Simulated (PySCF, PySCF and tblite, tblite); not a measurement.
# C3H8O3Si2: conformers and averaged spectra

Which conformers does C3H8O3Si2 (`COC(=O)[SiH2][SiH2]C=O`) populate, and what do their averaged NMR parameters look like?

Computed with tblite 0.8.0 (tight binding) and PySCF 2.14.0 (DFT, with response routines of our own); each step states its level. Atoms count from 0 throughout.

## Step 1: The starting structure

16 atoms, charge 0, multiplicity 1; geometry from: MMFF94s geometry.

Bonds of the start (Å): C0–H10 1.10, C0–H8 1.10, C0–H9 1.09, C0–O1 1.42, C2–O3 1.21, C2–Si4 1.87, C6–H15 1.11, C6–O7 1.22, O1–C2 1.38, Si4–H11 1.50, Si4–H12 1.50, Si4–Si5 2.28, Si5–C6 1.87, Si5–H13 1.49, Si5–H14 1.49.

## Step 2: GFN2-xTB relaxation, conformer 1

What the job is given:

```
{"job": {"xc": "GFN2-xTB", "basis": "xTB", "kind": "relax"}, "charge": 0, "multiplicity": 1}
C     -3.277500    -0.579600    -0.622600
O     -1.989400    -0.100200    -0.987900
C     -0.953500    -0.790300    -0.384300
O     -1.094900    -1.708600     0.388900
Si     0.788800    -0.250200    -0.806600
Si     1.658600     0.518100     1.157700
C      3.277700     1.370400     0.774000
O      4.077600     0.834700     0.023900
H     -3.448000    -0.464500     0.454900
H     -3.415100    -1.622200    -0.920200
H     -4.026700     0.027800    -1.156200
H      1.590900    -1.369700    -1.391700
H      0.775200     0.861100    -1.808400
H      0.728800     1.503300     1.771800
H      1.844300    -0.562500     2.164400
H      3.455600     2.341200     1.271900
```

On the command line:

```bash
$ OMP_NUM_THREADS=1 python ens_run.py task.json out
```

The driver reads the study from task.json and runs its stages one after another.

Standard output:

```text
step      E/eV     max force
  0    -709.91435    1.810
  1    -710.03705    1.438
  2    -710.08105    0.941
  3    -710.10638    0.342
  4    -710.12334    0.336
  5    -710.13264    0.422
  6    -710.14083    0.271
  7    -710.14821    0.216
  8    -710.15460    0.210
  9    -710.16027    0.262
 10    -710.16544    0.180
 11    -710.16961    0.165
 12    -710.17355    0.149
 13    -710.17634    0.120
 14    -710.17788    0.093
 15    -710.17889    0.094
 16    -710.17979    0.087
 17    -710.18060    0.083
 18    -710.18133    0.069
 19    -710.18205    0.074
 20    -710.18286    0.072
 21    -710.18379    0.091
 22    -710.18476    0.082
 23    -710.18574    0.084
 24    -710.18673    0.101
 25    -710.18767    0.087
 26    -710.18846    0.065
 27    -710.18901    0.048
 28    -710.18938    0.042
 29    -710.18967    0.036
 30    -710.18967    0.036
 31    -710.18981    0.030
 32    -710.19008    0.052
 33    -710.19022    0.051
 34    -710.19040    0.047
 35    -710.19062    0.036
 36    -710.19079    0.037
 37    -710.19097    0.030
 38    -710.19111    0.033
 39    -710.19123    0.036
 40    -710.19137    0.039
 41    -710.19155    0.035
 42    -710.19172    0.037
 43    -710.19189    0.035
 44    -710.19208    0.037
 45    -710.19230    0.043
 46    -710.19257    0.047
 47    -710.19288    0.057
 48    -710.19320    0.051
 49    -710.19353    0.044
 50    -710.19388    0.050
 51    -710.19427    0.057
 52    -710.19474    0.069
 53    -710.19525    0.056
 54    -710.19578    0.059
 55    -710.19636    0.067
 56    -710.19703    0.119
 57    -710.19719    0.212
 58    -710.19784    0.104
 59    -710.19829    0.049
 60    -710.19870    0.061
 61    -710.19928    0.143
 62    -710.19971    0.142
 63    -710.20021    0.096
 64    -710.20073    0.063
 65    -710.20150    0.063
 66    -710.20162    0.270
 67    -710.20312    0.173
 68    -710.20374    0.064
 69    -710.20429    0.120
 70    -710.20482    0.051
 71    -710.20524    0.047
 72    -710.20599    0.068
 73    -710.20654    0.080
 74    -710.20724    0.085
 75    -710.20803    0.089
 76    -710.20891    0.089
 77    -710.20899    0.268
 78    -710.20999    0.071
 79    -710.21029    0.047
 80    -710.21071    0.041
 81    -710.21089    0.033
 82    -710.21119    0.044
 83    -710.21142    0.052
 84    -710.21167    0.055
 85    -710.21194    0.056
 86    -710.21226    0.063
 87    -710.21255    0.050
 88    -710.21279    0.041
 89    -710.21300    0.036
 90    -710.21323    0.028
 91    -710.21343    0.028
 92    -710.21357    0.028
 93    -710.21368    0.026
 94    -710.21377    0.056
 95    -710.21387    0.034
 96    -710.21396    0.025
 97    -710.21401    0.020
 98    -710.21407    0.022
 99    -710.21417    0.033
100    -710.21428    0.034
101    -710.21436    0.022
102    -710.21440    0.015
103    -710.21444    0.016
104    -710.21450    0.021
105    -710.21455    0.016
106    -710.21457    0.014
107    -710.21459    0.013
108    -710.21460    0.012
109    -710.21463    0.012
110    -710.21466    0.015
111    -710.21468    0.010
112    -710.21469    0.006
113    -710.21469    0.007
114    -710.21470    0.007
115    -710.21471    0.007
116    -710.21472    0.008
117    -710.21473    0.010
118    -710.21475    0.013
119    -710.21478    0.015
120    -710.21482    0.015
121    -710.21484    0.016
122    -710.21486    0.010
123    -710.21487    0.009
124    -710.21488    0.009
125    -710.21490    0.016
126    -710.21493    0.022
127    -710.21496    0.020
128    -710.21498    0.011
129    -710.21499    0.011
130    -710.21501    0.011
131    -710.21502    0.012
132    -710.21503    0.009
133    -710.21504    0.010
134    -710.21506    0.009
135    -710.21507    0.012
136    -710.21509    0.015
137    -710.21512    0.015
138    -710.21515    0.020
139    -710.21519    0.025
140    -710.21524    0.025
141    -710.21531    0.033
142    -710.21534    0.053
143    -710.21543    0.033
144    -710.21549    0.026
145    -710.21560    0.023
146    -710.21563    0.022
147    -710.21568    0.021
148    -710.21570    0.017
149    -710.21573    0.016
150    -710.21576    0.014
151    -710.21578    0.027
152    -710.21580    0.013
153    -710.21582    0.009
154    -710.21584    0.009
155    -710.21586    0.012
156    -710.21588    0.017
157    -710.21590    0.019
158    -710.21593    0.016
159    -710.21595    0.016
160    -710.21598    0.016
161    -710.21600    0.014
162    -710.21601    0.026
163    -710.21604    0.017
164    -710.21608    0.030
165    -710.21613    0.033
166    -710.21620    0.027
167    -710.21630    0.034
168    -710.21644    0.037
169    -710.21657    0.060
170    -710.21667    0.140
171    -710.21686    0.052
172    -710.21696    0.068
173    -710.21708    0.018
174    -710.21724    0.047
175    -710.21739    0.052
176    -710.21754    0.034
177    -710.21768    0.028
178    -710.21782    0.062
179    -710.21797    0.041
180    -710.21811    0.043
181    -710.21824    0.022
182    -710.21833    0.030
183    -710.21843    0.028
184    -710.21852    0.036
185    -710.21864    0.031
186    -710.21879    0.028
187    -710.21902    0.038
188    -710.21922    0.048
189    -710.21953    0.057
190    -710.21984    0.083
191    -710.22012    0.044
192    -710.22009    0.208
193    -710.22055    0.038
194    -710.22071    0.024
195    -710.22104    0.066
196    -710.22116    0.033
197    -710.22140    0.022
198    -710.22160    0.024
199    -710.22178    0.033
200    -710.22193    0.038
201    -710.22205    0.058
202    -710.22211    0.034
203    -710.22216    0.044
204    -710.22219    0.034
205    -710.22224    0.030
206    -710.22229    0.013
207    -710.22234    0.013
208    -710.22238    0.033
209    -710.22246    0.054
210    -710.22255    0.057
211    -710.22270    0.053
212    -710.22284    0.034
213    -710.22298    0.034
214    -710.22306    0.043
215    -710.22321    0.037
216    -710.22329    0.042
217    -710.22338    0.021
218    -710.22346    0.040
219    -710.22355    0.033
220    -710.22365    0.045
221    -710.22373    0.039
222    -710.22381    0.046
223    -710.22392    0.033
224    -710.22405    0.062
225    -710.22417    0.036
226    -710.22428    0.063
227    -710.22443    0.048
228    -710.22468    0.040
229    -710.22488    0.038
230    -710.22503    0.099
231    -710.22504    0.083
232    -710.22525    0.021
233    -710.22534    0.043
234    -710.22544    0.053
235    -710.22548    0.035
236    -710.22552    0.027
237    -710.22556    0.013
238    -710.22561    0.026
239    -710.22567    0.030
240    -710.22572    0.034
241    -710.22578    0.021
242    -710.22583    0.020
243    -710.22585    0.014
244    -710.22588    0.015
245    -710.22592    0.015
246    -710.22595    0.014
247    -710.22599    0.013
248    -710.22601    0.025
249    -710.22603    0.011
250    -710.22604    0.007
251    -710.22606    0.007
252    -710.22607    0.007
253    -710.22608    0.006
254    -710.22609    0.007
255    -710.22609    0.007
256    -710.22610    0.004
257    -710.22610    0.006
258    -710.22611    0.006
259    -710.22612    0.008
260    -710.22613    0.007
261    -710.22613    0.006
262    -710.22613    0.005
263    -710.22614    0.008
264    -710.22614    0.007
265    -710.22615    0.009
266    -710.22615    0.010
267    -710.22616    0.010
268    -710.22618    0.010
269    -710.22620    0.016
270    -710.22623    0.018
271    -710.22626    0.013
272    -710.22628    0.011
273    -710.22630    0.014
274    -710.22633    0.019
275    -710.22638    0.025
276    -710.22644    0.024
277    -710.22652    0.023
278    -710.22662    0.021
279    -710.22672    0.028
280    -710.22680    0.036
281    -710.22687    0.025
282    -710.22691    0.015
283    -710.22695    0.015
284    -710.22698    0.016
285    -710.22703    0.021
286    -710.22707    0.016
287    -710.22710    0.011
288    -710.22712    0.013
289    -710.22714    0.011
290    -710.22716    0.011
291    -710.22717    0.006
292    -710.22717    0.005
293    -710.22718    0.005
294    -710.22718    0.005
295    -710.22719    0.005
296    -710.22719    0.005
297    -710.22720    0.005
298    -710.22720    0.004
299    -710.22721    0.003
```

It took 2.2 s on 1 thread of Arm Neoverse V1, shared host.

Relaxing gained 0.313 eV and moved the atoms by 0.69 Å on average (rms).

**GFN2-xTB relaxation, conformer 2**

What the job is given:

```
{"job": {"xc": "GFN2-xTB", "basis": "xTB", "kind": "relax"}, "charge": 0, "multiplicity": 1}
C      3.035800     0.379300     0.263700
O      2.014300    -0.368700    -0.420700
C      0.837900    -0.436900     0.251500
O      0.592800     0.085600     1.327200
Si    -0.568600    -1.391800    -0.570600
Si    -2.484500    -0.242000    -0.031300
C     -2.004900     1.564200    -0.077600
O     -1.667900     2.058300    -1.138700
H      3.933300     0.371500    -0.353500
H      3.260600    -0.076900     1.234200
H      2.701400     1.417900     0.394100
H     -0.406500    -1.471000    -2.059800
H     -0.661600    -2.800100    -0.080100
H     -3.588400    -0.577400    -0.969800
H     -2.961300    -0.622700     1.333000
H     -2.040100     2.119600     0.887100
```

Standard output:

```text
step      E/eV     max force
  0    -709.95205    1.572
  1    -710.05462    1.072
  2    -710.10238    0.805
  3    -710.12334    0.377
  4    -710.13810    0.298
  5    -710.14782    0.298
  6    -710.15587    0.285
  7    -710.16412    0.277
  8    -710.17259    0.252
  9    -710.18090    0.262
 10    -710.18622    0.167
 11    -710.19128    0.152
 12    -710.19591    0.172
 13    -710.19896    0.113
 14    -710.20050    0.097
 15    -710.20146    0.085
 16    -710.20221    0.074
 17    -710.20286    0.068
 18    -710.20348    0.076
 19    -710.20417    0.086
 20    -710.20497    0.076
 21    -710.20577    0.071
 22    -710.20647    0.070
 23    -710.20707    0.073
 24    -710.20764    0.065
 25    -710.20816    0.057
 26    -710.20857    0.051
 27    -710.20885    0.034
 28    -710.20885    0.034
 29    -710.20897    0.033
 30    -710.20934    0.058
 31    -710.20949    0.069
 32    -710.20981    0.076
 33    -710.21039    0.064
 34    -710.21064    0.051
 35    -710.21098    0.068
 36    -710.21135    0.088
 37    -710.21181    0.065
 38    -710.21228    0.044
 39    -710.21264    0.053
 40    -710.21305    0.070
 41    -710.21364    0.090
 42    -710.21446    0.094
 43    -710.21548    0.085
 44    -710.21659    0.096
 45    -710.21780    0.087
 46    -710.21926    0.087
 47    -710.22084    0.089
 48    -710.22206    0.083
 49    -710.22221    0.223
 50    -710.22319    0.073
 51    -710.22358    0.052
 52    -710.22425    0.045
 53    -710.22490    0.057
 54    -710.22544    0.061
 55    -710.22594    0.045
 56    -710.22639    0.043
 57    -710.22683    0.059
 58    -710.22716    0.070
 59    -710.22741    0.055
 60    -710.22759    0.028
 61    -710.22773    0.029
 62    -710.22785    0.028
 63    -710.22797    0.030
 64    -710.22806    0.021
 65    -710.22813    0.018
 66    -710.22819    0.017
 67    -710.22823    0.013
 68    -710.22827    0.013
 69    -710.22830    0.016
 70    -710.22834    0.021
 71    -710.22841    0.025
 72    -710.22851    0.031
 73    -710.22861    0.027
 74    -710.22869    0.016
 75    -710.22874    0.014
 76    -710.22878    0.021
 77    -710.22883    0.023
 78    -710.22888    0.020
 79    -710.22893    0.021
 80    -710.22898    0.025
 81    -710.22903    0.031
 82    -710.22910    0.023
 83    -710.22916    0.022
 84    -710.22919    0.012
 85    -710.22921    0.011
 86    -710.22924    0.016
 87    -710.22927    0.016
 88    -710.22931    0.017
 89    -710.22934    0.013
 90    -710.22937    0.014
 91    -710.22940    0.019
 92    -710.22944    0.022
 93    -710.22950    0.023
 94    -710.22955    0.021
 95    -710.22959    0.018
 96    -710.22962    0.017
 97    -710.22967    0.019
 98    -710.22975    0.026
 99    -710.22984    0.024
100    -710.22993    0.021
101    -710.23000    0.025
102    -710.23008    0.025
103    -710.23017    0.027
104    -710.23028    0.027
105    -710.23037    0.030
106    -710.23045    0.027
107    -710.23052    0.026
108    -710.23056    0.015
109    -710.23059    0.011
110    -710.23061    0.010
111    -710.23063    0.016
112    -710.23066    0.018
113    -710.23069    0.014
114    -710.23071    0.010
115    -710.23072    0.007
116    -710.23073    0.006
117    -710.23074    0.006
118    -710.23075    0.007
119    -710.23075    0.006
120    -710.23076    0.009
121    -710.23078    0.009
122    -710.23079    0.008
123    -710.23081    0.006
124    -710.23081    0.006
125    -710.23082    0.006
126    -710.23082    0.006
127    -710.23083    0.009
128    -710.23084    0.008
129    -710.23085    0.010
130    -710.23086    0.012
131    -710.23088    0.010
132    -710.23090    0.013
133    -710.23092    0.014
134    -710.23094    0.012
135    -710.23098    0.018
136    -710.23102    0.022
137    -710.23107    0.020
138    -710.23112    0.015
139    -710.23115    0.012
140    -710.23118    0.025
141    -710.23121    0.032
142    -710.23126    0.021
143    -710.23131    0.015
144    -710.23139    0.014
145    -710.23145    0.031
146    -710.23152    0.046
147    -710.23162    0.038
148    -710.23173    0.034
149    -710.23183    0.029
150    -710.23194    0.025
151    -710.23169    0.189
152    -710.23213    0.057
153    -710.23224    0.028
154    -710.23246    0.077
155    -710.23265    0.168
156    -710.23293    0.059
157    -710.23319    0.038
158    -710.23348    0.093
159    -710.23373    0.062
160    -710.23391    0.051
161    -710.23415    0.131
162    -710.23460    0.050
163    -710.23494    0.044
164    -710.23544    0.052
165    -710.23556    0.097
166    -710.23576    0.041
167    -710.23599    0.029
168    -710.23613    0.023
169    -710.23626    0.034
170    -710.23637    0.034
171    -710.23649    0.042
172    -710.23658    0.023
173    -710.23664    0.040
174    -710.23670    0.020
175    -710.23674    0.015
176    -710.23677    0.011
177    -710.23679    0.016
178    -710.23680    0.019
179    -710.23683    0.016
180    -710.23685    0.016
181    -710.23687    0.013
182    -710.23689    0.012
183    -710.23689    0.009
184    -710.23690    0.007
185    -710.23690    0.005
186    -710.23691    0.004
187    -710.23691    0.005
188    -710.23692    0.005
189    -710.23692    0.006
190    -710.23693    0.007
191    -710.23694    0.006
192    -710.23695    0.007
193    -710.23695    0.007
194    -710.23696    0.007
195    -710.23697    0.007
196    -710.23697    0.007
197    -710.23698    0.006
198    -710.23699    0.008
199    -710.23699    0.010
200    -710.23700    0.011
201    -710.23701    0.008
202    -710.23701    0.007
203    -710.23702    0.006
204    -710.23702    0.007
205    -710.23703    0.007
206    -710.23704    0.008
207    -710.23705    0.009
208    -710.23706    0.012
209    -710.23707    0.014
210    -710.23710    0.015
211    -710.23713    0.014
212    -710.23717    0.018
213    -710.23722    0.018
214    -710.23727    0.020
215    -710.23733    0.022
216    -710.23739    0.021
217    -710.23746    0.023
218    -710.23752    0.021
219    -710.23759    0.025
220    -710.23763    0.037
221    -710.23769    0.030
222    -710.23775    0.039
223    -710.23782    0.016
224    -710.23789    0.018
225    -710.23796    0.019
226    -710.23801    0.016
227    -710.23805    0.012
228    -710.23808    0.014
229    -710.23809    0.020
230    -710.23813    0.012
231    -710.23815    0.013
232    -710.23816    0.013
233    -710.23818    0.013
234    -710.23820    0.008
235    -710.23821    0.008
236    -710.23822    0.008
237    -710.23824    0.006
238    -710.23825    0.010
239    -710.23826    0.012
240    -710.23826    0.009
241    -710.23826    0.004
242    -710.23827    0.002
```

It took 1.8 s on 1 thread of Arm Neoverse V1, shared host.

The energy fell by 0.286 eV, and the atoms moved 0.43 Å (root mean square).

(Part 1 of 4 ends here.)
